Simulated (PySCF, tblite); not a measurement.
# C₅H₁₃GeNSi: geometry, infrared bands and NMR shifts

What infrared bands and NMR shifts should C₅H₁₃GeNSi (`[CH3][GeH2][Si](C)(C)CC#N`) show?

Programs: tblite 0.8.0 and PySCF 2.14.0, with density-fitted response routines of our own. Each step states its level of theory. These are calculated values for one molecule in the gas phase, unless marked as measured. Atoms are numbered from 0 throughout.

### 1 The molecule as given

21 atoms, charge 0, multiplicity 1; geometry from: force field or distance geometry start.

Bonds of the start (Å): C0–Ge1 1.96, Ge1–Si2 2.31, Si2–C3 1.86, Si2–C4 1.88, Si2–C5 1.87, C5–C6 1.47, C6–N7 1.17, C0–H8 1.11, C0–H9 1.09, C0–H10 1.10, Ge1–H11 1.53, Ge1–H12 1.56, C3–H13 1.11, C3–H14 1.12, C3–H15 1.11, C4–H16 1.12, C4–H17 1.12, C4–H18 1.11, C5–H19 1.11, C5–H20 1.10.

### 2 Geometry optimisation with GFN2-xTB

What the job is given:

```
{"job": {"kind": "relax", "xc": "GFN2-xTB", "basis": "xTB"}, "charge": 0, "multiplicity": 1}
C      2.801900    -0.882200    -0.008300
Ge     1.516300     0.277800    -0.924800
Si    -0.529900     0.346400     0.154400
C     -0.398700     1.572200     1.541600
C     -1.875600     0.937300    -1.012100
C     -1.095600    -1.349700     0.690900
C     -1.440300    -2.097200    -0.523100
N     -1.724000    -2.701800    -1.482200
H      2.307900    -1.774400     0.424600
H      3.549000    -1.165300    -0.756000
H      3.281700    -0.316800     0.809700
H      1.418000    -0.205900    -2.370300
H      2.051800     1.740100    -0.807600
H      0.387100     2.292300     1.247000
H     -0.068900     1.094000     2.497000
H     -1.333800     2.153400     1.705900
H     -1.456800     1.452800    -1.909900
H     -2.569900     1.603200    -0.438300
H     -2.508500     0.113800    -1.399000
H     -2.020400    -1.232800     1.285800
H     -0.300200    -1.840300     1.274100
```

On the command line:

```sh
OMP_NUM_THREADS=1 python probes_run.py task.json out
```

One launch serves the whole session: the jobs run in the order shown.

Output:

```text
step      E/eV     max force
  0    -648.53623    3.002
  1    -648.60025    7.246
  2    -648.77301    1.415
  3    -648.81990    0.529
  4    -648.86164    0.467
  5    -648.90186    0.625
  6    -648.92617    0.397
  7    -648.94801    0.284
  8    -648.96818    0.404
  9    -648.98404    0.335
 10    -648.99196    0.215
 11    -648.99562    0.124
 12    -648.99806    0.143
 13    -649.00052    0.158
 14    -649.00309    0.144
 15    -649.00536    0.098
 16    -649.00739    0.102
 17    -649.00977    0.174
 18    -649.01307    0.223
 19    -649.01683    0.176
 20    -649.02005    0.128
 21    -649.02260    0.107
 22    -649.02520    0.202
 23    -649.02887    0.265
 24    -649.03362    0.250
 25    -649.03777    0.155
 26    -649.04020    0.105
 27    -649.04210    0.142
 28    -649.04426    0.164
 29    -649.04621    0.117
 30    -649.04769    0.100
 31    -649.04884    0.110
 32    -649.04996    0.115
 33    -649.05117    0.095
 34    -649.05232    0.078
 35    -649.05337    0.086
 36    -649.05452    0.100
 37    -649.05605    0.141
 38    -649.05796    0.149
 39    -649.05983    0.116
 40    -649.06117    0.069
 41    -649.06201    0.078
 42    -649.06273    0.073
 43    -649.06365    0.068
 44    -649.06502    0.100
 45    -649.06712    0.156
 46    -649.06944    0.195
 47    -649.07170    0.176
 48    -649.07349    0.112
 49    -649.07496    0.060
 50    -649.07541    0.073
 51    -649.07630    0.071
 52    -649.07672    0.051
 53    -649.07723    0.049
 54    -649.07773    0.069
 55    -649.07848    0.086
 56    -649.07946    0.084
 57    -649.08058    0.080
 58    -649.08145    0.060
 59    -649.08207    0.065
 60    -649.08266    0.066
 61    -649.08352    0.086
 62    -649.08488    0.102
 63    -649.08597    0.089
 64    -649.08694    0.085
 65    -649.08758    0.070
 66    -649.08810    0.054
 67    -649.08853    0.052
 68    -649.08894    0.050
 69    -649.08935    0.071
 70    -649.08989    0.076
 71    -649.09065    0.082
 72    -649.09147    0.064
 73    -649.09193    0.043
 74    -649.09244    0.051
 75    -649.09289    0.048
 76    -649.09340    0.057
 77    -649.09390    0.063
 78    -649.09436    0.047
 79    -649.09473    0.038
 80    -649.09500    0.043
 81    -649.09518    0.049
 82    -649.09536    0.033
 83    -649.09558    0.034
 84    -649.09579    0.037
 85    -649.09604    0.062
 86    -649.09642    0.075
 87    -649.09699    0.071
 88    -649.09778    0.084
 89    -649.09854    0.078
 90    -649.09900    0.041
 91    -649.09916    0.036
 92    -649.09926    0.035
 93    -649.09935    0.022
 94    -649.09952    0.023
 95    -649.09970    0.024
 96    -649.09989    0.032
 97    -649.10004    0.032
 98    -649.10016    0.028
 99    -649.10028    0.020
100    -649.10039    0.020
101    -649.10051    0.022
102    -649.10066    0.028
103    -649.10084    0.032
104    -649.10103    0.033
105    -649.10125    0.052
106    -649.10145    0.094
107    -649.10171    0.071
108    -649.10198    0.072
109    -649.10229    0.039
110    -649.10244    0.029
111    -649.10278    0.051
112    -649.10313    0.062
113    -649.10357    0.063
114    -649.10396    0.061
115    -649.10434    0.078
116    -649.10472    0.077
117    -649.10510    0.102
118    -649.10549    0.048
119    -649.10581    0.038
120    -649.10606    0.032
121    -649.10627    0.035
122    -649.10644    0.028
123    -649.10657    0.030
124    -649.10670    0.041
125    -649.10686    0.030
126    -649.10703    0.043
127    -649.10718    0.024
128    -649.10731    0.021
129    -649.10745    0.019
130    -649.10759    0.025
131    -649.10771    0.031
132    -649.10783    0.032
133    -649.10797    0.036
134    -649.10816    0.035
135    -649.10844    0.112
136    -649.10881    0.072
137    -649.10939    0.059
138    -649.10968    0.036
139    -649.11004    0.038
140    -649.11024    0.068
141    -649.11042    0.059
142    -649.11057    0.042
143    -649.11074    0.037
144    -649.11089    0.074
145    -649.11102    0.030
146    -649.11118    0.074
147    -649.11140    0.108
148    -649.11166    0.110
149    -649.11201    0.094
150    -649.11242    0.060
151    -649.11282    0.051
152    -649.11316    0.060
153    -649.11351    0.084
154    -649.11386    0.082
155    -649.11420    0.046
156    -649.11444    0.023
157    -649.11456    0.029
158    -649.11463    0.029
159    -649.11470    0.020
160    -649.11479    0.022
161    -649.11484    0.023
162    -649.11490    0.016
163    -649.11493    0.011
164    -649.11495    0.011
165    -649.11498    0.018
166    -649.11502    0.026
167    -649.11509    0.032
168    -649.11520    0.030
169    -649.11534    0.024
170    -649.11550    0.025
171    -649.11564    0.023
172    -649.11577    0.030
173    -649.11590    0.028
174    -649.11604    0.031
175    -649.11616    0.023
176    -649.11628    0.022
177    -649.11638    0.024
178    -649.11648    0.031
179    -649.11658    0.028
180    -649.11665    0.022
181    -649.11670    0.017
182    -649.11675    0.017
183    -649.11681    0.019
184    -649.11689    0.020
185    -649.11698    0.024
186    -649.11708    0.024
187    -649.11717    0.030
188    -649.11726    0.024
189    -649.11735    0.016
190    -649.11743    0.014
191    -649.11749    0.020
192    -649.11753    0.018
193    -649.11756    0.014
194    -649.11758    0.011
195    -649.11760    0.009
```

The steps of the relaxation: (not every step is listed)

```
step  energy from step 0 (eV)  largest force (eV/Å)
   0                   0.0000                3.0016
   1                  -0.0640                7.2459
   2                  -0.2368                1.4150
   3                  -0.2837                0.5288
   4                  -0.3254                0.4672
   5                  -0.3656                0.6254
   6                  -0.3899                0.3967
   7                  -0.4118                0.2836
   8                  -0.4319                0.4043
  26                  -0.5040                0.1054
  44                  -0.5288                0.1004
  62                  -0.5486                0.1017
  80                  -0.5588                0.0426
  98                  -0.5639                0.0279
 116                  -0.5685                0.0768
 134                  -0.5719                0.0348
 152                  -0.5769                0.0601
 170                  -0.5793                0.0245
 188                  -0.5810                0.0241
 190                  -0.5812                0.0143
 191                  -0.5813                0.0195
 192                  -0.5813                0.0183
 193                  -0.5813                0.0145
 194                  -0.5813                0.0114
 195                  -0.5814                0.0092
```

Distances of close pairs at the start and the end, largest changes first:

```
   bond  before (Å)  after (Å)  change (Å)
 Si2–C5       1.867      1.941      +0.074
Ge1–Si2       2.314      2.367      +0.053
 Si2–C3       1.856      1.908      +0.052
Ge1–H12       1.562      1.515      -0.047
  C5–C6       1.467      1.423      -0.044
 C4–H17       1.120      1.087      -0.033
 C3–H14       1.118      1.087      -0.031
 C4–H16       1.117      1.086      -0.031
```

The next job starts from the end point, and lists it.

### 3 Vibrational analysis with GFN2-xTB

What the job is given:

```
{"job": {"kind": "ir", "xc": "GFN2-xTB", "basis": "xTB"}, "charge": 0, "multiplicity": 1}
C      2.655707    -1.157138    -0.210046
Ge     1.481460     0.218391    -0.992865
Si    -0.584423     0.520568     0.122235
C     -0.452489     1.676716     1.634498
C     -1.934309     1.117307    -1.083620
C     -1.183615    -1.196091     0.800907
C     -0.854167    -2.190330    -0.162588
N     -0.546980    -2.942834    -0.970326
H      2.183753    -2.133626    -0.272857
H      3.605099    -1.205060    -0.736840
H      2.862233    -0.944929     0.836573
H      1.303441    -0.096005    -2.454170
H      2.273895     1.508940    -1.030918
H     -0.173443     2.676367     1.316872
H      0.307424     1.332037     2.330796
H     -1.389977     1.752490     2.177332
H     -1.637369     2.043567    -1.567009
H     -2.884136     1.292757    -0.585690
H     -2.097520     0.378175    -1.863737
H     -2.259716    -1.198371     0.971289
H     -0.683787    -1.435987     1.739691
```

Output:

```text
mode    cm-1     km/mol
  1      -5.0      1.42
  2      39.9      4.53
  3      65.5      3.31
  4      86.5      2.24
  5     108.4      0.13
  6     112.9      3.01
  7     124.6      0.88
  8     139.7      1.39
  9     145.2      0.59
 10     157.7      6.84
 11     178.1      2.12
 12     193.5      9.89
 13     334.2     14.08
 14     337.4     16.44
 15     370.7      1.96
 16     457.4      2.76
 17     571.2      1.37
 18     585.2     64.37
 19     621.6    181.03
 20     652.4     25.17
 21     696.8     18.94
 22     711.8     19.02
 23     746.8     14.13
 24     782.4      3.23
 25     800.4    430.48
 26     809.5     66.49
 27     828.8     53.85
 28     835.6     48.27
 29     839.2    172.48
 30     871.8    200.37
 31    1017.9     13.57
 32    1070.1      1.23
 33    1155.5     92.88
 34    1328.5      2.59
 35    1362.7     18.45
 36    1366.1      8.28
 37    1411.0      6.81
 38    1463.9      0.55
 39    1465.7      0.46
 40    1471.2      0.69
 41    1475.9      0.61
 42    1477.7      1.64
 43    1482.5      0.55
 44    1886.3    428.65
 45    1973.9    491.80
 46    2389.3    275.36
 47    2979.3     13.64
 48    2988.2     12.96
 49    3004.4     32.83
 50    3015.2     17.08
 51    3025.5     20.62
 52    3026.5      9.05
 53    3028.3     20.76
 54    3030.5     13.72
 55    3036.7     40.45
 56    3037.5     10.07
 57    3046.8     26.71
```

Which atoms move in the most intense modes:

```
cm⁻¹  km/mol                         atoms
 622   181.0   H12 42 %, H11 32 %, H9 12 %
 800   430.5    H9 31 %, H10 14 %, C0 12 %
 839   172.5  H16 14 %, H13 11 %, H10 11 %
 872   200.4            H12 47 %, H11 44 %
1156    92.9   C5 38 %, H20 30 %, H19 27 %
1886   428.6            H12 85 %, H11 14 %
1974   491.8            H11 84 %, H12 14 %
2389   275.4              C6 60 %, N7 39 %
```

### 4 Shielding tensors: PBE0/pcSseg-1

The job, as its differences from that of step 3:

```diff
@@ -1,2 +1,2 @@
-{"job": {"kind": "ir", "xc": "GFN2-xTB", "basis": "xTB"}, "charge": 0, "multiplicity": 1}
+{"job": {"kind": "nmr", "xc": "PBE0", "basis": "pcSseg-1"}, "charge": 0, "multiplicity": 1}
 C      2.655707    -1.157138    -0.210046
```

Level: GIAO PBE0/pcSseg-1 NMR shielding, non-relativistic, gas phase.

Output:

```text
coarse grid: 76984 points
cycle   1  E = -2618.5410562494  dE = -1.359e-01  |g| = 1.030e+00  |ddm| = 4.165e+00
cycle   2  E = -2618.3847331583  dE =  1.563e-01  |g| = 1.292e+00  |ddm| = 1.509e+00
cycle   3  E = -2618.6405280446  dE = -2.558e-01  |g| = 4.054e-01  |ddm| = 1.110e+00
cycle   4  E = -2618.6743202948  dE = -3.379e-02  |g| = 8.341e-02  |ddm| = 2.950e-01
cycle   5  E = -2618.6756064109  dE = -1.286e-03  |g| = 1.536e-02  |ddm| = 8.031e-02
cycle   6  E = -2618.6756689734  dE = -6.256e-05  |g| = 2.966e-03  |ddm| = 1.942e-02
cycle   7  E = -2618.6756709559  dE = -1.983e-06  |g| = 1.110e-03  |ddm| = 3.790e-03
final grid: 161832 points
cycle   8  E = -2618.6756735400  dE =  1.442e-07  |g| = 1.506e-03  |ddm| = 4.150e-03
cycle   9  E = -2618.6756727489  dE =  7.911e-07  |g| = 2.396e-03  |ddm| = 3.516e-03
cycle  10  E = -2618.6756740732  dE = -1.324e-06  |g| = 5.496e-04  |ddm| = 2.087e-03
cycle  11  E = -2618.6756741396  dE = -6.631e-08  |g| = 4.126e-05  |ddm| = 3.966e-04
cycle  12  E = -2618.6756741399  dE = -3.583e-10  |g| = 5.959e-06  |ddm| = 5.000e-05
converged SCF energy = -2618.6756741399

GIAO shielding tensors (ppm)
atom      isotropic    diamagn.    paramagn.     s11        s22        s33       span
  0 C      196.075     253.029     -56.955    193.959    195.792    198.472      4.513
  1 Ge    1591.664    2760.412   -1168.748   1528.151   1551.017   1695.825    167.674
  2 Si     349.264     881.789    -532.524    337.920    347.787    362.086     24.165
  3 C      186.650     254.656     -68.005    181.849    185.710    192.392     10.544
  4 C      187.073     254.517     -67.444    181.536    185.187    194.497     12.961
  5 C      184.097     258.513     -74.416    176.573    181.790    193.928     17.355
  6 C       62.050     263.684    -201.634    -57.636    -46.740    290.526    348.162
  7 N      -27.847     341.464    -369.310   -204.117   -174.430    295.008    499.124
  8 H       30.795      32.936      -2.141     24.214     29.735     38.436     14.222
  9 H       31.235      29.160       2.075     25.298     27.572     40.833     15.535
 10 H       31.594      32.374      -0.780     26.133     29.130     39.519     13.386
 11 H       27.975      32.702      -4.727     21.496     22.940     39.488     17.993
 12 H       28.187      31.981      -3.794     21.485     23.183     39.894     18.409
 13 H       31.455      31.149       0.306     26.908     28.708     38.749     11.841
 14 H       31.406      32.420      -1.014     26.506     29.806     37.907     11.401
 15 H       31.428      30.553       0.875     26.629     28.663     38.992     12.363
 16 H       31.423      31.176       0.247     26.578     29.120     38.570     11.991
 17 H       31.453      30.439       1.014     26.830     28.221     39.308     12.478
 18 H       30.999      32.106      -1.107     26.262     29.435     37.300     11.038
 19 H       30.232      30.195       0.037     25.664     28.076     36.955     11.291
 20 H       30.250      32.241      -1.991     26.178     28.381     36.190     10.012
```

Run time: 37 s. Hardware: 1 thread of Intel Xeon 6975P-C, shared host; peak memory 1 GiB.

Shifts follow as δ = σ(reference) − σ, with reference shieldings (ppm) from runs at the same level and on the same kind of geometry: 1H TMS 31.72, 13C TMS 186.9, 29Si TMS 349.2, 15N NH3 267.7, 73Ge GeMe4 1331. The references are single molecules in the gas phase, so shifts against H2O, NH3, PH3, H3PO4 or CFCl3 are not on the usual liquid scales and can be off by tens of ppm. Atoms listed in one row are averaged.

```
                       atoms                                          environment  σ (ppm)  δ (ppm)
                          C6                                       nitrile carbon     62.1    124.9
                          C5                 sp3 CH2 bonded to Si, α to a nitrile    184.1      2.8
                      C3, C4                           methyl carbon bonded to Si    186.9      0.1
                          C0                           methyl carbon bonded to Ge    196.1     -9.1
                    H11, H12              hydrogen on a germanium bonded to C, Si    28.08     3.64
                    H19, H20  hydrogen on an sp3 CH2 bonded to Si, α to a nitrile    30.24     1.48
                 H8, H9, H10             hydrogen on a methyl carbon bonded to Ge    31.21     0.51
H13, H14, H15, H16, H17, H18             hydrogen on a methyl carbon bonded to Si    31.36     0.36
                         Ge1                       germanium bonded to C, Si, 2 H     1592     -261
                         Si2                            silicon bonded to 3 C, Ge    349.3     -0.1
                          N7                                     nitrile nitrogen    -27.8    295.6
```

Charges from the same density, by scheme (e):

```
 atoms  Mulliken    IAO  Hirshfeld  ESP fit
    C0     -0.54  -0.66      -0.20    -0.40
   Ge1     -0.03   0.33       0.23     0.24
   Si2      0.81   0.82       0.34     0.72
C3, C4     -0.60  -0.71      -0.21    -0.69
    C5     -0.49  -0.57      -0.14    -0.56
    C6      0.03   0.14       0.08     0.42
    N7     -0.27  -0.28      -0.24    -0.51
```

Mayer bond orders: C0–Ge1 0.99, Ge1–Si2 0.91, Si2–C3 0.98, Si2–C4 1.00, Si2–C5 0.79, C5–C6 1.06, C6–N7 2.99.

### 5 Results

| quantity | value |
| --- | --- |
| strongest single infrared mode (GFN2-xTB) | 1974 cm⁻¹, 492 km/mol |
| zero-point energy (GFN2-xTB) | 100.4 kcal/mol |
| 13C shifts against TMS (PBE0/pcSseg-1, means over atoms taken as alike) | 124.9, 2.8, 0.1, -9.1 ppm |
| 1H shifts against TMS (PBE0/pcSseg-1, means over atoms taken as alike) | 3.64, 1.48, 0.51, 0.36 ppm |
| 73Ge shifts against GeMe4 (PBE0/pcSseg-1) | -261 ppm |
| 29Si shifts against TMS (PBE0/pcSseg-1) | -0.1 ppm |
| 15N shifts against NH3 (PBE0/pcSseg-1) | 295.6 ppm |

**Reading.** Relaxing lowered the energy by 0.581 eV in 195 steps; the close pair that moved most is Si2–C5, from 1.867 to 1.941 Å. The lowest mode is slightly imaginary (5i cm⁻¹), a soft motion within the noise of the Hessian, so the minimum is not strictly shown. The strongest single mode, at 1974 cm⁻¹, moves mainly H11. GFN2-xTB is a fitted tight-binding method: band positions and strengths are rough. Its intensities can rank the bands wrongly. The most deshielded carbon is C6 (nitrile carbon), at 124.9 ppm: C≡N carbons fall here, among the sp2 signals but without a proton. At PBE0/pcSseg-1: The widest tensor belongs to N7: span 499 ppm, with a paramagnetic part of -369 ppm. Spin-orbit coupling is left out, which matters for shieldings and couplings at and beside the heavy atoms.
